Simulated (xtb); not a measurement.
# C2H7PSi2 (SMILES C#C[SiH2]P[SiH3]) at GFN2-xTB

Aim: the energy change on altering one bond length of C2H7PSi2 at GFN2-xTB, from 2 runs. 

The calculation is run with xtb 6.7.1.

9 further runs of the same task are left out: 9 set aside as unsound or not needed.

## Step 1: Starting point

C2H7PSi2 has 12 atoms, charge 0, and is taken as a singlet. SMILES: `C#C[SiH2]P[SiH3]`. The shape is that of a GFN2-xTB optimisation. This is one conformer, not always the lowest.

Bond lengths: C1–C2 1.203 Å, C2–Si3 1.849 Å, Si3–P4 2.241 Å, P4–Si5 2.228 Å, C1–H6 1.052 Å, Si3–H7 1.471 Å, Si3–H8 1.466 Å, P4–H9 1.380 Å, Si5–H10 1.462 Å, Si5–H11 1.466 Å, Si5–H12 1.461 Å. Some angles: C1–C2–Si3 178.1°, C2–Si3–P4 106.5°, Si3–P4–Si5 101.8°, C2–C1–H6 179.6°, C2–Si3–H7 108.1°, C2–Si3–H8 109.9°, P4–Si3–H7 113.8°, P4–Si3–H8 107.5°, Si3–P4–H9 95.5°, Si5–P4–H9 95.8°.

## Step 2: Energy and forces at GFN2-xTB

Input file xcontrol:

```
$chrg 0
$spin 0
$end
```

Input file start.xyz:

```xyz
12

C     -1.78430000     2.70342000     1.63585000
C     -1.05364000     1.77482000     1.41254000
Si     0.04381000     0.34099000     1.01502000
P     -0.69615000    -0.50848000    -0.92205000
Si     0.96185000    -1.88917000    -1.47612000
H     -2.42578000     3.51244000     1.83826000
H      1.42954000     0.82994000     0.95712000
H     -0.10407000    -0.69877000     2.03742000
H     -0.26735000     0.54577000    -1.70234000
H      0.85708000    -3.04607000    -0.58886000
H      2.29413000    -1.29357000    -1.33703000
H      0.74486000    -2.27131000    -2.86980000
```

Run with:

```sh
$ xtb start.xyz --json --grad --input xcontrol --parallel 1 | tee out.txt
```

The log of the run, shortened:

```text
* xtb version 6.7.1
[...]
          :  # basis functions                  45          :
[...]
          :  # electrons                        28          :
[...]
          :  Hamiltonian                  GFN2-xTB          :
[...]
          :  net charge                          0          :
          :  unpaired electrons                  0          :
[...]
   *** convergence criteria satisfied after 14 iterations ***
[...]
         ::                     SUMMARY                     ::
         :::::::::::::::::::::::::::::::::::::::::::::::::::::
         :: total energy             -13.750616832964 Eh    ::
         :: gradient norm              0.000742330812 Eh/a0 ::
         :: HOMO-LUMO gap              3.925471736523 eV    ::
         ::.................................................::
         :: SCC energy               -13.970878098349 Eh    ::
         :: -> isotropic ES            0.030584940443 Eh    ::
         :: -> anisotropic ES         -0.003370004039 Eh    ::
         :: -> anisotropic XC          0.012744564877 Eh    ::
         :: -> dispersion             -0.009409753655 Eh    ::
         :: repulsion energy           0.220261265386 Eh    ::
         :: add. restraining           0.000000000000 Eh    ::
         :: total charge               0.000000000000 e     ::
         :::::::::::::::::::::::::::::::::::::::::::::::::::::
[...]
        14        2.0000           -0.3698017             -10.0628 (HOMO)
        15                         -0.2255433              -6.1373 (LUMO)
[...]
     #   Z          covCN         q      C6AA      α(0)
     1   6          1.910    -0.070    32.997     9.277
     2   6          1.862    -0.107    34.124     9.436
     3  14          3.648     0.483    97.958    18.977
     4  15          2.835    -0.440   181.653    24.224
     5  14          3.689     0.459    98.259    18.988
     6   1          0.928     0.084     1.942     2.179
     7   1          0.916    -0.075     4.752     3.410
     8   1          0.918    -0.082     4.961     3.484
     9   1          0.977     0.004     2.977     2.696
    10   1          0.919    -0.092     5.293     3.598
    11   1          0.918    -0.084     5.033     3.509
    12   1          0.919    -0.080     4.916     3.468
[...]
     #   Z sym  total        # sym  WBO       # sym  WBO       # sym  WBO
 ---------------------------------------------------------------------------
     1   6      3.971 --     2      2.908     6      0.965
     2   6      3.955 --     1      2.908     3      0.939
     3  14      3.705 --     2      0.939     4      0.910     8      0.870
                             7      0.867
     4  15      3.149 --     9      0.977     5      0.975     3      0.910
     5  14      3.671 --     4      0.975    10      0.885    12      0.885
                            11      0.882
     6   1      0.993 --     1      0.965
     7   1      0.994 --     3      0.867
     8   1      0.993 --     3      0.870
     9   1      1.000 --     4      0.977
    10   1      0.992 --     5      0.885
    11   1      0.993 --     5      0.882
[...]
molecular dipole:
                 x           y           z       tot (Debye)
 q only:        0.705       0.010       0.488
   full:        0.599       0.128       0.173       1.617
molecular quadrupole (traceless):
[...]
          | TOTAL ENERGY              -13.750616832964 Eh   |
          | GRADIENT NORM               0.000742330812 Eh/α |
          | HOMO-LUMO GAP               3.925471736523 eV   |
           -------------------------------------------------
[...]
```

Standard error:

```text
normal termination of xtb
```

Wall time 0.043 s (1 thread of Arm Neoverse N1, shared host).

## Step 3: The distorted shape

Input file coord:

```
$coord angs
    -2.1840250     2.5247220     1.5941190  C
    -1.4533650     1.5961220     1.3708090  C
    -0.3559150     0.1622920     0.9732890  Si
    -1.0958750    -0.6871780    -0.9637810  P
     0.5621250    -2.0678680    -1.5178510  Si
    -2.8255050     3.3337420     1.7965290  H
     1.0298150     0.6512420     0.9153890  H
    -0.5037950    -0.8774680     1.9956890  H
    -0.6670750     0.3670720    -1.7440710  H
     0.4573550    -3.2247680    -0.6305910  H
     2.2941300    -1.2935700    -1.3370300  H
     0.3451350    -2.4500080    -2.9115310  H
$end
```

Run with:

```sh
$ xtb coord --gfn2 --grad > run.log
```

The log of the run, shortened:

```text
* xtb version 6.7.1
[...]
          :  # basis functions                  45          :
[...]
          :  # electrons                        28          :
[...]
          :  Hamiltonian                  GFN2-xTB          :
[...]
          :  net charge                          0          :
          :  unpaired electrons                  0          :
[...]
   *** convergence criteria satisfied after 15 iterations ***
[...]
         ::                     SUMMARY                     ::
         :::::::::::::::::::::::::::::::::::::::::::::::::::::
         :: total energy             -13.724414771164 Eh    ::
         :: gradient norm              0.059175492769 Eh/a0 ::
         :: HOMO-LUMO gap              3.661091189857 eV    ::
         ::.................................................::
         :: SCC energy               -13.935796205039 Eh    ::
         :: -> isotropic ES            0.031720497591 Eh    ::
         :: -> anisotropic ES         -0.004348163192 Eh    ::
         :: -> anisotropic XC          0.013757525714 Eh    ::
         :: -> dispersion             -0.010798938221 Eh    ::
         :: repulsion energy           0.211381433875 Eh    ::
         :: add. restraining           0.000000000000 Eh    ::
         :: total charge               0.000000000000 e     ::
         :::::::::::::::::::::::::::::::::::::::::::::::::::::
[...]
        14        2.0000           -0.3721614             -10.1270 (HOMO)
        15                         -0.2376188              -6.4659 (LUMO)
[...]
molecular dipole:
                 x           y           z       tot (Debye)
 q only:        0.340      -0.107       0.496
   full:        0.183      -0.028       0.160       0.623
molecular quadrupole (traceless):
[...]
          | TOTAL ENERGY              -13.724414771164 Eh   |
          | GRADIENT NORM               0.059175492769 Eh/α |
          | HOMO-LUMO GAP               3.661091189857 eV   |
           -------------------------------------------------
[...]
```

Standard error:

```text
normal termination of xtb
```

Wall time 0.042 s (1 thread of Arm Neoverse N1, shared host).

## Step 4: What came out

At GFN2-xTB:

| quantity | value |
| --- | --- |
| first shape: total energy | -13.75062 Eh |
| first shape: dipole moment | 1.62 D |
| first shape: HOMO energy | -10.06 eV |
| first shape: LUMO energy | -6.14 eV |
| first shape: HOMO–LUMO gap | 3.93 eV |
| first shape: dispersion energy | -24.71 kJ/mol |
| first shape: largest force on an atom | 0.023 eV/Å |
| first shape: mean polarisability (D4 model) | 103.2 bohr³ |
| distorted shape: total energy | -13.72441 Eh |
| distorted shape: dipole moment | 0.62 D |
| distorted shape: HOMO energy | -10.13 eV |
| distorted shape: LUMO energy | -6.47 eV |
| distorted shape: HOMO–LUMO gap | 3.66 eV |
| distorted shape: dispersion energy | -28.35 kJ/mol |
| distorted shape: largest force on an atom | 2.326 eV/Å |
| distorted shape: mean polarisability (D4 model) | 116.2 bohr³ |
| energy change with the Si5–H11 bond stretched from 1.466 to 1.906 Å | 0.713 eV |

**Reading.** With the Si5–H11 bond stretched from 1.466 to 1.906 Å the energy rises by 0.71 eV (16.4 kcal/mol). Mulliken charges (first shape) run from -0.44 on P4 to +0.48 on Si3. Mulliken charges (distorted shape) run from -0.42 on P4 to +0.48 on Si3.
